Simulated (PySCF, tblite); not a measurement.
**C3H10AlAsS: geometry, infrared bands and NMR shifts**

Wanted: the infrared bands and NMR shifts of C3H10AlAsS (`C[S][AlH][As](C)C`), by calculation.

The runs use tblite 0.8.0 and PySCF 2.14.0, with density-fitted response routines of our own; the level of theory stands in each step. All values are computed, except where a source is named. Atoms count from 0, in the outputs and in this text.

## (1) The starting structure

16 atoms, charge 0, multiplicity 1; geometry from: force field or distance geometry start.

Bonds of the start (Å): C0–S1 1.81, S1–Al2 2.26, Al2–As3 2.43, As3–C4 1.98, As3–C5 1.94, C0–H6 1.11, C0–H7 1.11, C0–H8 1.11, Al2–H9 1.60, C4–H10 1.10, C4–H11 1.12, C4–H12 1.10, C5–H13 1.11, C5–H14 1.10, C5–H15 1.11.

## (2) Geometry optimisation with GFN2-xTB

Job settings and geometry (Å):

```
{"job": {"kind": "relax", "xc": "GFN2-xTB", "basis": "xTB"}, "charge": 0, "multiplicity": 1}
C      3.532000     0.702400     0.607000
S      2.703700    -0.087400    -0.795800
Al     0.872300    -1.205900    -0.081600
As    -1.130700    -0.135700     0.769500
C     -2.637200    -1.398800     0.511300
C     -1.608900     1.541400    -0.078100
H      4.428300     1.289500     0.317100
H      3.880300    -0.006800     1.390900
H      2.780000     1.360000     1.094000
H      1.018500    -2.785700     0.159500
H     -3.421300    -1.213300     1.266500
H     -2.183100    -2.414300     0.601900
H     -3.026300    -1.280200    -0.509000
H     -2.682500     1.493700    -0.357400
H     -1.062300     1.763700    -1.004700
H     -1.470500     2.386200     0.632400
```

Launch:

```bash
$ OMP_NUM_THREADS=1 python probes_run.py task.json out
```

This one command runs all jobs of the session in turn.

**Question.** This job is followed by: GFN2-xTB harmonic vibrations, gas phase; GIAO PBE0/pcSseg-1 NMR shielding, non-relativistic, gas phase. What will the session give for the following? strongest single infrared mode (GFN2-xTB); zero-point energy (GFN2-xTB); ¹³C shifts against TMS (PBE0/pcSseg-1, means over atoms taken as alike); ¹H shifts against TMS (PBE0/pcSseg-1, means over atoms taken as alike); ³³S shifts against CS2 (PBE0/pcSseg-1); ²⁷Al shifts against AlH4- (PBE0/pcSseg-1); ⁷⁵As shifts against AsH3 (PBE0/pcSseg-1).

As calculated:

| quantity | value |
| --- | --- |
| strongest single infrared mode (GFN2-xTB) | 596 cm⁻¹, 466 km/mol |
| zero-point energy (GFN2-xTB) | 72.9 kcal/mol |
| ¹³C shifts against TMS (PBE0/pcSseg-1, means over atoms taken as alike) | 17.0, 5.0 ppm |
| ¹H shifts against TMS (PBE0/pcSseg-1, means over atoms taken as alike) | 5.73, 2.55, 1.12 ppm |
| ³³S shifts against CS2 (PBE0/pcSseg-1) | -48 ppm |
| ²⁷Al shifts against AlH4- (PBE0/pcSseg-1) | 224.3 ppm |
| ⁷⁵As shifts against AsH3 (PBE0/pcSseg-1) | 271 ppm |

**Reading.** The optimisation took 168 steps and gained 0.775 eV; among the close pairs (by a distance rule), As3–C5 changed most, from 1.939 to 2.000 Å. No mode is imaginary among the 42: a minimum at this level. The strongest single mode, at 596 cm⁻¹, is carried by H9, C4, Al2. Unscaled tight-binding wavenumbers are off by several per cent, some by more. Its intensities can rank the bands wrongly. Spin-orbit coupling is left out, which matters for shieldings and couplings at and beside the heavy atoms.

Wall time with 16 atoms in the input: PBE0/pcSseg-1 NMR shielding in PySCF, 25 s, on one thread of Intel Xeon 6975P-C. Time covers all that its run computed. The hosts were shared, so times are rough.
